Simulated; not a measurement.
# In2Ge: a trial structure relaxed, part 3 of 3

Where does In2Ge go from the start given, AlB2 type (P6/mmm, No. 191)?

DFT PBE, scalar-relativistic, plane waves, PAW.

## 5. The relaxation (candidate A)

File input.yaml:

```yaml
crystal:
  lattice:
    - [5.4116988394, 0.0, 0.0]
    - [-2.7058494197, 4.6866686726, 0.0]
    - [0.0, 0.0, 2.966453524]
  atoms:
    - { symbol: In, position: [0.3333333333, 0.6666666667, 0.5] }
    - { symbol: In, position: [0.6666666667, 0.3333333333, 0.5] }
    - { symbol: Ge, position: [0.0, 0.0, 0.0] }
basis:
  ecutwfc: 420
kpoints:
  mp_grid: { grid: [12, 12, 16] }
hamiltonian:
  xc: pbe
scf:
  occupations: { method: gaussian, width: 0.1 }
output:
  forces: true
  stress: true
  eigenvalues: true
relax:
  adjacent_minimum: "off"
  f_tol: 0.01
  max_steps: 80
  cell: { stress_tol: 0.05 }
```

Command:

```sh
dft run input.yaml --threads 1 --pin off --max-ram 2560MiB --backend cpu --events-out ev --progress --plain --runs-dir out
```

The log of the run:

```text
Warning: RAYON_NUM_THREADS=1 ignored (pool sized by the plan → 1); use --threads N
Engine: dft, aarch64-unknown-linux-gnu
Pseudopotentials: kind: paw
Pseudopotential: In, paw, valence charge 13, recommended cutoff 420 eV (normal), In.paw
Pseudopotential: Ge, paw, valence charge 14, recommended cutoff 420 eV (normal), Ge.paw
Functional definition: PBE
  parameter kappa = 0.804
  parameter beta = 0.06672455060314922
  exchange = pbe_x(kappa = kappa, mu = beta*pi^2/3)
  correlation = pbe_c(beta = beta)
Crystal: 3 atoms, lattice volume = 75.238 Å³
Basis set: ecut = 420 eV, 1467 PW (Γ), exchange–correlation on 80×80×40 points (8 copies of the dense FFT grid, shifted against one another)
Bands: 24, of which v1, the nominal top of the filled ones, is band 20 counted from 1 (19 counted from 0)
Symmetry: 24 space group operations
Space group: P6/mmm (ITA 191), of the structure as read, at distance tolerance 4.2e-5 Å
k-points: 171 of 2304
Non-local potential: In, projectors of the file, l = 0: 2, l = 1: 2, l = 2: 2, l = 3: 2
Non-local potential: Ge, projectors of the file, l = 0: 2, l = 1: 2, l = 2: 3, l = 3: 1
PAW form: soft (Blöchl's): semilocal exchange-correlation on the pseudo side does not see the compensation charge
PAW one-centre angular grid: In, 590 points (default); XC on 64 Gauss nodes
PAW one-centre angular grid: Ge, 590 points (default); XC on 64 Gauss nodes
Initial density: superposition of atomic densities (neutral atoms: chi_scale 0, normalization atom), corrected by the library's trained network
Initial wavefunctions: pseudopotential atomic-orbital guess
Functional: x = pbe(κ = 0.804, μ = 0.2195149727645171), c = pbe(β = 0.06672455060314922)
SCF iter   1: F=—  HF=-15490.036549 eV  |F-HF|=—  |Δ(HF+E_count)|=         —  Δρ=8.62e-4  dr2=5.22e-4  ethr=1.77e-3  ⟨swp⟩=6.1  Hψ=17926  notcnv=0
preconditioner: auto → Kerker (q_TF=auto, 2.456 Å⁻¹)  [metal: Δε(μ)=0.014 eV  Ē_g=17.033 eV  σ=0.100 eV  W_gap=0.08  n_scr=14 (ndim 8)  ℏωp=27.1 eV  f_vac=0.000  D(μ)=1.49/eV (n_scr^D=6)]
SCF iter   2: F=—  HF=-15490.034632 eV  |F-HF|=—  |Δ(HF+E_count)|=   1.92e-3  Δρ=6.40e-4  dr2=2.59e-4  ethr=1.31e-6  ⟨swp⟩=2.0  Hψ=8718  notcnv=0
SCF iter   3: F=—  HF=-15490.034632 eV  |F-HF|=—  |Δ(HF+E_count)|=   4.19e-7  Δρ=3.04e-4  dr2=7.48e-5  ethr=6.48e-7  ⟨swp⟩=3.0  Hψ=7520  notcnv=0
SCF iter   4: F=—  HF=-15490.034671 eV  |F-HF|=—  |Δ(HF+E_count)|=   3.89e-5  Δρ=1.82e-4  dr2=1.31e-5  ethr=1.87e-7  ⟨swp⟩=2.0  Hψ=6676  notcnv=0
SCF iter   5: F=—  HF=-15490.034664 eV  |F-HF|=—  |Δ(HF+E_count)|=   6.69e-6  Δρ=9.34e-5  dr2=3.43e-6  ethr=3.27e-8  ⟨swp⟩=2.0  Hψ=6498  notcnv=0
SCF iter   6: F=-15490.034662 eV  HF=-15490.034662 eV  |F-HF|=2.33e-9  |Δ(HF+E_count)|=   2.30e-6  Δρ=7.11e-6  dr2=3.62e-8  ethr=2.50e-10  ⟨swp⟩=4.0  Hψ=18729  notcnv=0
SCF 1 converged in 6 iterations: F = -15490.034662 eV  dr2 = 3.62e-8
relax step   1: F+E_penalty+E_count = -15490.03466173 eV  Δ(F+E_penalty+E_count) = +0.000e0 eV  max|allowed force component| = 2.776e-17 eV/Å  Δτ_max = 0.0000 Å  P = +0.181 GPa  Ω = 75.238 Å³  (6 SCF iters, dr2 threshold 1.00e-7 eV, accepted)
Crystal: 3 atoms, lattice volume = 75.421 Å³
Basis set: ecut = 420 eV, 1481 PW (Γ), exchange–correlation on 80×80×40 points (8 copies of the dense FFT grid, shifted against one another)
Initial density: handed on by an earlier stage of this run
Initial wavefunctions: those handed on with the density
iter 1 solved again at ethr=1.66e-6 eV; its pass at ethr=3.10e-3 eV (dr2=6.65e-4 eV) is discarded
SCF iter   1: F=—  HF=-15490.042709 eV  |F-HF|=—  |Δ(HF+E_count)|=         —  Δρ=6.85e-4  dr2=5.34e-4  ethr=1.66e-6  ⟨swp⟩=2.1  Hψ=24026  notcnv=0
preconditioner: auto → Kerker (q_TF=auto, 2.455 Å⁻¹)  [metal: Δε(μ)=0.006 eV  Ē_g=17.028 eV  σ=0.100 eV  W_gap=0.03  n_scr=14 (ndim 8)  ℏωp=27.0 eV  f_vac=0.000  D(μ)=1.65/eV (n_scr^D=6)]
SCF iter   2: F=—  HF=-15490.042637 eV  |F-HF|=—  |Δ(HF+E_count)|=   7.22e-5  Δρ=4.71e-4  dr2=2.59e-4  ethr=1.34e-6  ⟨swp⟩=1.0  Hψ=4104  notcnv=0
SCF iter   3: F=—  HF=-15490.042581 eV  |F-HF|=—  |Δ(HF+E_count)|=   5.60e-5  Δρ=6.60e-5  dr2=3.86e-6  ethr=6.47e-7  ⟨swp⟩=2.1  Hψ=4924  notcnv=0
SCF iter   4: F=—  HF=-15490.042580 eV  |F-HF|=—  |Δ(HF+E_count)|=   7.42e-7  Δρ=2.73e-5  dr2=5.21e-7  ethr=9.66e-9  ⟨swp⟩=2.0  Hψ=7551  notcnv=0
SCF iter   5: F=-15490.042580 eV  HF=-15490.042580 eV  |F-HF|=9.16e-9  |Δ(HF+E_count)|=   1.13e-7  Δρ=9.14e-6  dr2=7.33e-8  ethr=7.50e-10  ⟨swp⟩=5.0  Hψ=15858  notcnv=0
SCF 2 converged in 5 iterations: F = -15490.042580 eV  dr2 = 7.33e-8
relax step   2: F+E_penalty+E_count = -15490.04257998 eV  Δ(F+E_penalty+E_count) = -7.918e-3 eV  max|allowed force component| = 1.172e-16 eV/Å  Δτ_max = 0.0000 Å  P = -0.063 GPa  Ω = 75.421 Å³  energy of the carried Pulay correction = -3.876e-5 eV  (5 SCF iters, dr2 threshold 3.00e-7 eV, accepted)
Crystal: 3 atoms, lattice volume = 74.324 Å³
Basis set: ecut = 420 eV, 1445 PW (Γ), exchange–correlation on 80×80×40 points (8 copies of the dense FFT grid, shifted against one another)
iter 1 solved again at ethr=5.15e-6 eV; its pass at ethr=3.10e-3 eV (dr2=2.06e-3 eV) is discarded
SCF iter   1: F=—  HF=-15490.049305 eV  |F-HF|=—  |Δ(HF+E_count)|=         —  Δρ=1.29e-3  dr2=2.16e-3  ethr=5.15e-6  ⟨swp⟩=2.1  Hψ=25258  notcnv=0
preconditioner: auto → Kerker (q_TF=auto, 2.461 Å⁻¹)  [metal: Δε(μ)=0.007 eV  Ē_g=17.052 eV  σ=0.100 eV  W_gap=0.04  n_scr=14 (ndim 8)  ℏωp=27.2 eV  f_vac=0.000  D(μ)=2.14/eV (n_scr^D=8)]
SCF iter   2: F=—  HF=-15490.049004 eV  |F-HF|=—  |Δ(HF+E_count)|=   3.01e-4  Δρ=8.95e-4  dr2=1.02e-3  ethr=5.15e-6  ⟨swp⟩=1.0  Hψ=4104  notcnv=0
SCF iter   3: F=—  HF=-15490.048735 eV  |F-HF|=—  |Δ(HF+E_count)|=   2.68e-4  Δρ=1.30e-4  dr2=1.70e-5  ethr=2.56e-6  ⟨swp⟩=2.0  Hψ=4739  notcnv=0
SCF iter   4: F=—  HF=-15490.048740 eV  |F-HF|=—  |Δ(HF+E_count)|=   4.78e-6  Δρ=4.68e-5  dr2=1.92e-6  ethr=4.26e-8  ⟨swp⟩=2.0  Hψ=7543  notcnv=0
SCF iter   5: F=-15490.048740 eV  HF=-15490.048740 eV  |F-HF|=6.68e-8  |Δ(HF+E_count)|=   5.14e-7  Δρ=1.76e-5  dr2=2.51e-7  ethr=7.50e-10  ⟨swp⟩=6.3  Hψ=19042  notcnv=0
SCF 3 converged in 5 iterations: F = -15490.048740 eV  dr2 = 2.51e-7
relax step   3: F+E_penalty+E_count = -15490.04873965 eV  Δ(F+E_penalty+E_count) = -6.160e-3 eV  max|allowed force component| = 8.943e-17 eV/Å  Δτ_max = 0.0000 Å  P = +0.351 GPa  Ω = 74.324 Å³  energy of the carried Pulay correction = +2.269e-4 eV  (5 SCF iters, dr2 threshold 3.00e-7 eV, accepted)
Crystal: 3 atoms, lattice volume = 75.057 Å³
Basis set: ecut = 420 eV, 1457 PW (Γ), exchange–correlation on 80×80×40 points (8 copies of the dense FFT grid, shifted against one another)
iter 1 solved again at ethr=3.93e-7 eV; its pass at ethr=3.10e-3 eV (dr2=1.57e-4 eV) is discarded
SCF iter   1: F=—  HF=-15490.049458 eV  |F-HF|=—  |Δ(HF+E_count)|=         —  Δρ=2.86e-4  dr2=1.08e-4  ethr=3.93e-7  ⟨swp⟩=2.5  Hψ=24603  notcnv=0
preconditioner: auto → Kerker (q_TF=auto, 2.457 Å⁻¹)  [metal: Δε(μ)=0.008 eV  Ē_g=17.033 eV  σ=0.100 eV  W_gap=0.04  n_scr=26 (ndim 8)  ℏωp=27.1 eV  f_vac=0.000  D(μ)=2.15/eV (n_scr^D=8)]
SCF iter   2: F=—  HF=-15490.049452 eV  |F-HF|=—  |Δ(HF+E_count)|=   5.49e-6  Δρ=1.91e-4  dr2=4.62e-5  ethr=2.71e-7  ⟨swp⟩=1.0  Hψ=4104  notcnv=0
SCF iter   3: F=—  HF=-15490.049444 eV  |F-HF|=—  |Δ(HF+E_count)|=   8.60e-6  Δρ=6.31e-5  dr2=3.51e-6  ethr=1.16e-7  ⟨swp⟩=2.1  Hψ=7331  notcnv=0
SCF iter   4: F=—  HF=-15490.049441 eV  |F-HF|=—  |Δ(HF+E_count)|=   2.51e-6  Δρ=1.90e-5  dr2=3.48e-7  ethr=8.78e-9  ⟨swp⟩=2.0  Hψ=7547  notcnv=0
SCF iter   5: F=-15490.049441 eV  HF=-15490.049441 eV  |F-HF|=7.25e-9  |Δ(HF+E_count)|=   4.51e-9  Δρ=7.19e-6  dr2=5.57e-8  ethr=7.50e-10  ⟨swp⟩=4.6  Hψ=14041  notcnv=0
SCF 4 converged in 5 iterations: F = -15490.049441 eV  dr2 = 5.57e-8
relax step   4: F+E_penalty+E_count = -15490.04944103 eV  Δ(F+E_penalty+E_count) = -7.014e-4 eV  max|allowed force component| = 1.542e-16 eV/Å  Δτ_max = 0.0000 Å  P = -0.087 GPa  Ω = 75.057 Å³  energy of the carried Pulay correction = +5.593e-5 eV  (5 SCF iters, dr2 threshold 3.00e-7 eV, accepted)
Crystal: 3 atoms, lattice volume = 74.918 Å³
iter 1 solved again at ethr=7.15e-8 eV; its pass at ethr=3.10e-3 eV (dr2=2.86e-5 eV) is discarded
SCF iter   1: F=—  HF=-15490.049651 eV  |F-HF|=—  |Δ(HF+E_count)|=         —  Δρ=1.76e-4  dr2=4.35e-5  ethr=7.15e-8  ⟨swp⟩=3.0  Hψ=24902  notcnv=0
preconditioner: auto → Kerker (q_TF=auto, 2.457 Å⁻¹)  [metal: Δε(μ)=0.007 eV  Ē_g=17.031 eV  σ=0.100 eV  W_gap=0.04  n_scr=26 (ndim 8)  ℏωp=27.1 eV  f_vac=0.000  D(μ)=2.09/eV (n_scr^D=8)]
SCF iter   2: F=—  HF=-15490.049657 eV  |F-HF|=—  |Δ(HF+E_count)|=   5.27e-6  Δρ=1.21e-4  dr2=2.02e-5  ethr=7.15e-8  ⟨swp⟩=1.0  Hψ=4104  notcnv=0
SCF iter   3: F=—  HF=-15490.049652 eV  |F-HF|=—  |Δ(HF+E_count)|=   5.02e-6  Δρ=1.90e-5  dr2=3.44e-7  ethr=5.06e-8  ⟨swp⟩=2.0  Hψ=4762  notcnv=0
SCF iter   4: F=—  HF=-15490.049652 eV  |F-HF|=—  |Δ(HF+E_count)|=   3.46e-8  Δρ=8.03e-6  dr2=6.06e-8  ethr=9.33e-11  ⟨swp⟩=6.1  Hψ=18535  notcnv=0
SCF iter   5: F=-15490.049652 eV  HF=-15490.049652 eV  |F-HF|=1.82e-11  |Δ(HF+E_count)|=   2.88e-8  Δρ=2.85e-6  dr2=7.37e-9  ethr=9.33e-11  ⟨swp⟩=4.1  Hψ=13883  notcnv=0
SCF 5 converged in 5 iterations: F = -15490.049652 eV  dr2 = 7.37e-9
relax step   5: F+E_penalty+E_count = -15490.04965155 eV  Δ(F+E_penalty+E_count) = -2.105e-4 eV  max|allowed force component| = 1.018e-16 eV/Å  Δτ_max = 0.0000 Å  P = -0.024 GPa  Ω = 74.918 Å³  energy of the carried Pulay correction = +8.990e-5 eV  (5 SCF iters, dr2 threshold 3.73e-8 eV, accepted)
Crystal: 3 atoms, lattice volume = 74.859 Å³
iter 1 solved again at ethr=2.41e-8 eV; its pass at ethr=3.10e-3 eV (dr2=9.66e-6 eV) is discarded
SCF iter   1: F=—  HF=-15490.049671 eV  |F-HF|=—  |Δ(HF+E_count)|=         —  Δρ=9.96e-5  dr2=1.50e-5  ethr=2.41e-8  ⟨swp⟩=3.0  Hψ=24881  notcnv=0
preconditioner: auto → Kerker (q_TF=auto, 2.458 Å⁻¹)  [metal: Δε(μ)=0.004 eV  Ē_g=17.034 eV  σ=0.100 eV  W_gap=0.03  n_scr=26 (ndim 8)  ℏωp=27.1 eV  f_vac=0.000  D(μ)=2.03/eV (n_scr^D=8)]
SCF iter   2: F=—  HF=-15490.049681 eV  |F-HF|=—  |Δ(HF+E_count)|=   1.06e-5  Δρ=6.84e-5  dr2=6.85e-6  ethr=2.41e-8  ⟨swp⟩=1.0  Hψ=4104  notcnv=0
SCF iter   3: F=—  HF=-15490.049679 eV  |F-HF|=—  |Δ(HF+E_count)|=   2.31e-6  Δρ=1.26e-5  dr2=1.06e-7  ethr=1.71e-8  ⟨swp⟩=2.0  Hψ=4812  notcnv=0
SCF iter   4: F=—  HF=-15490.049678 eV  |F-HF|=—  |Δ(HF+E_count)|=   1.45e-6  Δρ=5.39e-6  dr2=3.30e-8  ethr=2.66e-10  ⟨swp⟩=2.0  Hψ=7529  notcnv=0
SCF iter   5: F=—  HF=-15490.049678 eV  |F-HF|=—  |Δ(HF+E_count)|=   9.47e-9  Δρ=2.14e-6  dr2=5.13e-9  ethr=8.26e-11  ⟨swp⟩=2.0  Hψ=7433  notcnv=0
SCF iter   6: F=—  HF=-15490.049678 eV  |F-HF|=—  |Δ(HF+E_count)|=  4.11e-10  Δρ=6.58e-7  dr2=4.26e-10  ethr=1.28e-11  ⟨swp⟩=3.0  Hψ=6871  notcnv=0
SCF iter   7: F=-15490.049678 eV  HF=-15490.049678 eV  |F-HF|=1.82e-12  |Δ(HF+E_count)|=  9.09e-12  Δρ=1.51e-7  dr2=2.49e-11  ethr=1.00e-12  ⟨swp⟩=4.2  Hψ=20155  notcnv=0
SCF 6 converged in 7 iterations: F = -15490.049678 eV  dr2 = 2.49e-11
relax step   6: F+E_penalty+E_count = -15490.04967752 eV  Δ(F+E_penalty+E_count) = -2.597e-5 eV  max|allowed force component| = 1.419e-16 eV/Å  Δτ_max = 0.0000 Å  P = +0.003 GPa  Ω = 74.859 Å³  energy of the carried Pulay correction = +1.045e-4 eV  (7 SCF iters, accepted)
Basis set: ecut = 420 eV, 1457 PW (Γ), exchange–correlation on 72×72×48 points (8 copies of the dense FFT grid, shifted against one another)
Initial wavefunctions: pseudopotential atomic-orbital guess (no wavefunctions were taken with the density)
iter 1 solved again at ethr=2.18e-7 eV; its pass at ethr=3.10e-3 eV (dr2=8.72e-5 eV) is discarded
SCF iter   1: F=—  HF=-15490.048010 eV  |F-HF|=—  |Δ(HF+E_count)|=         —  Δρ=6.16e-4  dr2=6.36e-6  ethr=2.18e-7  ⟨swp⟩=2.4  Hψ=27064  notcnv=0
preconditioner: auto → Kerker (q_TF=auto, 2.458 Å⁻¹)  [metal: Δε(μ)=0.004 eV  Ē_g=17.035 eV  σ=0.100 eV  W_gap=0.02  n_scr=26 (ndim 8)  ℏωp=27.1 eV  f_vac=0.000  D(μ)=2.03/eV (n_scr^D=8)]
SCF iter   2: F=—  HF=-15490.049189 eV  |F-HF|=—  |Δ(HF+E_count)|=   1.18e-3  Δρ=3.12e-4  dr2=1.64e-6  ethr=1.59e-8  ⟨swp⟩=2.0  Hψ=4485  notcnv=0
SCF iter   3: F=—  HF=-15490.049575 eV  |F-HF|=—  |Δ(HF+E_count)|=   3.87e-4  Δρ=8.25e-6  dr2=9.24e-9  ethr=4.10e-9  ⟨swp⟩=1.7  Hψ=4495  notcnv=0
SCF iter   4: F=—  HF=-15490.049575 eV  |F-HF|=—  |Δ(HF+E_count)|=   1.72e-7  Δρ=1.58e-6  dr2=1.33e-9  ethr=2.31e-11  ⟨swp⟩=2.0  Hψ=7552  notcnv=0
SCF iter   5: F=—  HF=-15490.049575 eV  |F-HF|=—  |Δ(HF+E_count)|=  3.75e-10  Δρ=5.51e-7  dr2=2.21e-10  ethr=3.33e-12  ⟨swp⟩=2.0  Hψ=7406  notcnv=0
SCF iter   6: F=—  HF=-15490.049575 eV  |F-HF|=—  |Δ(HF+E_count)|=  1.82e-11  Δρ=2.03e-7  dr2=4.27e-11  ethr=1.00e-12  ⟨swp⟩=1.9  Hψ=7153  notcnv=0
SCF iter   7: F=-15490.049575 eV  HF=-15490.049575 eV  |F-HF|=0.00e0  |Δ(HF+E_count)|=  3.64e-12  Δρ=6.25e-8  dr2=3.37e-12  ethr=1.00e-12  ⟨swp⟩=5.1  Hψ=16854  notcnv=0
SCF 7 converged in 7 iterations: F = -15490.049575 eV  dr2 = 3.37e-12
relax step   7: F+E_penalty+E_count = -15490.04957547 eV  Δ(F+E_penalty+E_count) = +1.020e-4 eV  max|allowed force component| = 1.295e-16 eV/Å  Δτ_max = 0.0000 Å  P = +0.002 GPa  Ω = 74.859 Å³  stress off target by 1.53e-2 GPa  SCF on the basis re-selected at this cell (its energy is not comparable with the rows above)  (7 SCF iters)
basis re-selected at this cell: Δ(F+E_penalty+E_count) = +1.020e-4 eV, ΔP = -0.001 GPa vs the last step (what re-selecting the basis moved, of the pressure what is left beyond the Pulay correction that the steps carried, after the strain that the cell walked since its last selection, with what the two solves' SCF thresholds leave and, on support functions, any second-order correction that the steps lacked; it is no measure of the basis error at this ecutwfc). The dense FFT grid was sized anew with the basis: this SCF ran on 36×36×24 points, the steps before it on 40×40×20, so part of this shift can come from that change (see relax.cell in the input reference). This SCF's stress stands 1.53e-2 GPa from its target on what of the cell is left free (relax.cell.stress_tol is 5.00e-2 GPa) and its largest allowed force component is 1.30e-16 eV/Å (relax.f_tol is 1.00e-2 eV/Å): within both
SCF converged after 7 iterations
Free energy (F): -15490.049575 eV
Harris-Foulkes:  -15490.049575 eV  (|F-HF|=0.00e0)
Internal energy: -15490.039449 eV  (E = F + TS)
E sigma→0 (E₀):  -15490.044512 eV
Entropy (-TS):   -0.010127 eV (-3.376 meV/atom)
Fermi energy:    9.819793 eV
--- Per-component energies (eV) ---
  E_band       = -191.168685
  E_kinetic    = 591.389668
  E_local      = -4454.305313  (includes V_loc(G=0)·N_el)
  E_nonlocal   = 1146.101790
  E_hartree    = 1845.814620
  E_xc         = -506.600409
  E_vxc        = -263.141613  (∫ρ·V_xc dr)
  E_paw        = -10319.830768  (= ΣΔE_a)
  E_vpaw       = -902.842842  (= ΣTr[D̂ρ^β])
  E_aug_tail   = 0.000373  (compensation charges beyond the density's cutoff)
  E_ewald      = -3792.609411
  E_smearing   = -0.010127  (= −TS)
  E_closure    = 0.000000  (closes the sum)
  Σ components = -15490.049575   (vs F -15490.049575, Δ=0.00e0)
--- Forces (eV/Å), atoms counted from 1 ---
  atom   1  In    -0.00000000    -0.00000000     0.00000000
  atom   2  In     0.00000000     0.00000000    -0.00000000
  atom   3  Ge     0.00000000     0.00000000     0.00000000
  max |Σ_I F_I| component: 2.78e-17 eV/Å
--- Stress (GPa, compression-positive) ---
        0.010040       0.000000      -0.000000
        0.000000       0.010040      -0.000000
       -0.000000      -0.000000      -0.015343
  P = ⅓ Tr σ = 0.0016 GPa (0.016 kbar)
--- Band table (eV; the first three rows and the last of 171) ---
  k-point 0: bands = ["-15.0595", "-15.0476", "-15.0476", "-15.0207", "-15.0207", "-5.1696", "-4.9553", "-4.8678", "-4.8678", "-4.7203", "-4.7203", "-4.6996", "-4.6996", "-4.5675", "-4.5675", "-0.7774", "4.2974", "7.1274", "7.8196", "7.8196", "8.5113", "8.5113", "14.2049", "18.1852"]
  k-point 1: bands = ["-15.0571", "-15.0475", "-15.0475", "-15.0215", "-15.0215", "-5.1516", "-4.9337", "-4.8670", "-4.8670", "-4.7190", "-4.7190", "-4.7093", "-4.7093", "-4.5747", "-4.5747", "-0.7156", "4.3451", "7.1832", "7.8793", "7.8793", "8.5807", "8.5807", "13.4888", "18.2451"]
  k-point 2: bands = ["-15.0502", "-15.0472", "-15.0472", "-15.0238", "-15.0238", "-5.1004", "-4.8720", "-4.8645", "-4.8645", "-4.7366", "-4.7366", "-4.7157", "-4.7157", "-4.5951", "-4.5951", "-0.5300", "4.4853", "7.3526", "8.0571", "8.0571", "8.7862", "8.7862", "12.1054", "16.9914"]
  k-point 170: bands = ["-15.0451", "-15.0451", "-15.0423", "-15.0423", "-14.9959", "-5.0113", "-5.0010", "-4.8631", "-4.8631", "-4.8319", "-4.8319", "-4.7267", "-4.4865", "-4.4509", "-4.4509", "3.1678", "6.2145", "6.3956", "6.3956", "7.4162", "7.4162", "12.6889", "12.7456", "12.7456"]
--- Relaxed structure (6 steps of the walk, 6 accepted, 1 SCFs on fresh bases) ---
  F+E_penalty+E_count = -15490.04957547 eV   max|allowed force component| = 1.295e-16 eV/Å   (the final SCF, on the basis selected at the relaxed cell)
  cell:  # Å, volume = 74.8586 Å³
    - [5.282472627246325, -2.3701010643049242e-32, 1.2344276376588147e-33]
    - [-2.6412363136231627, 4.574755489991244, -2.0426080766242683e-33]
    - [6.766585363502789e-34, -9.022113818003718e-34, 3.097680135080647]
  atoms:
    - { symbol: In, position: [0.33333333333333337, 0.6666666666666667, 0.5000000000000001] }
    - { symbol: In, position: [0.6666666666666667, 0.33333333333333337, 0.5000000000000001] }
    - { symbol: Ge, position: [1.0171049050955576e-33, 9.9424150284047e-34, -9.883310571778616e-83] }
```

Wall time 2.1 min (1 thread of Arm Neoverse V1, shared host); peak memory 0.54 GiB.

Relaxation path:

```
step  E - E(step 1) (eV/cell)  largest force component (eV/Å)  pressure (GPa)  volume (Å³)
   1                   0.0000                          0.0000            0.18        75.24
   2                  -0.0079                          0.0000           -0.06        75.42
   3                  -0.0141                          0.0000            0.35        74.32
   4                  -0.0148                          0.0000           -0.09        75.06
   5                  -0.0150                          0.0000           -0.02        74.92
   6                  -0.0150                          0.0000            0.00        74.86
   7                  -0.0149                          0.0000            0.00        74.86
```

Step 1 is the start. Step 7 repeats the geometry before it on a plane-wave basis chosen anew for that cell, so its energy need not be comparable with the rows above.

|  | before | after | change |
| --- | --- | --- | --- |
| a (Å) | 5.412 | 5.282 | -2.4 % |
| b (Å) | 5.412 | 5.282 | -2.4 % |
| c (Å) | 2.966 | 3.098 | +4.4 % |
| volume (Å³/atom) | 25.08 | 24.95 | -0.5 % |
| shortest distance (Å) | 2.966 | 3.050 | +2.8 % |
| space group (0.01 Å) | P6/mmm | P6/mmm | same |

The run keeps the 24 symmetry operations of the start, so it could not have lowered the symmetry.

## 6. The same system, input altered

File input.yaml:

```yaml
crystal:
  lattice:
    - [5.2824726272, 0.0, 0.0]
    - [-2.6412363136, 4.57475549, 0.0]
    - [0.0, 0.0, 3.0976801351]
  atoms:
    - { symbol: In, position: [0.3333333333, 0.6666666667, 0.5] }
    - { symbol: In, position: [0.6666666667, 0.3333333333, 0.5] }
    - { symbol: Ge, position: [0.0, 0.0, 0.0] }
basis:
  ecutwfc: 420
kpoints:
  mp_grid: { grid: [12, 12, 16] }
hamiltonian:
  xc: pbe
scf:
  occupations: { method: gaussian, width: 0.1 }
  mixing_beta: 60
  max_iter: 80
output:
  forces: true
  eigenvalues: true
  stress: true
```

Command:

```sh
dft run input.yaml --threads 1 --pin off --max-ram 2560MiB --backend cpu --events-out ev --progress --plain --runs-dir out
```

The log of the run:

```text
Error: YAML parse error: error: line 18 column 3: unknown field `mixing_beta`, expected one of max_iter, algorithm, n_extra_bands, self_checks, convergence, lower_state_search, omitted_lower_state_checks, lower_solution_reach, mixing, occupations, eigensolver, initial_density, exx
  --> <input>:18:3
   |
16 | scf:
17 |   occupations: { method: gaussian, width: 0.1 }
18 |   mixing_beta: 60
   |   ^ unknown field `mixing_beta`, expected one of max_iter, algorithm, n_extra_bands, self_checks, convergence, lower_state_search, omitted_lower_state_checks, lower_solution_reach, mixing, occupations, eigensolver, initial_density, exx
19 |   max_iter: 80
20 | output:
   |
```

Wall time 0.02 s (1 thread of Arm Neoverse V1, shared host); peak memory 0.021 GiB.

## 7. Reading the log

The run ended at the input check. Its message: «line 18 column 3: unknown field `mixing_beta`, expected one of max_iter, algorithm, n_extra_bands, self_checks, convergence, ...»

In the input, scf.mixing_beta is 60; scf.max_iter is 80. The input holds a keyword that this program doesn't have at that place; such names come from other codes or other sections.


## 8. What came out

This closing draws on all 3 parts.

Formation energies count from the elements, computed with the same settings in runs not shown here.

Rows marked E are candidates relaxed earlier by the same steps.

| candidate | start | space group at the end | atoms | volume (Å³/atom) | energy above the lowest (meV/atom) | gap on the mesh (eV) | formation energy (eV/atom) |
| --- | --- | --- | --- | --- | --- | --- | --- |
| E1 | CaC2 type (I4/mmm, No. 139) | I4/mmm | 3 | 24.57 | 0.0 | 0.00 | +0.150 |
| E2 | 2H molybdenite type (P6_3/mmc, No. 194) | P6_3/mmc | 6 | 25.26 | 12.9 | 0.00 | +0.163 |
| A | AlB2 type (P6/mmm, No. 191) | P6/mmm | 3 | 24.95 | 58.5 | 0.00 | +0.209 |

In words: The lowest is E1, in I4/mmm; E2 follows 13 meV/atom higher. The ranking holds among these candidates alone. The lowest formation energy here, +0.15 eV/atom, is positive, so the elements lie lower than the structures tried; another structure of the compound can lie lower.
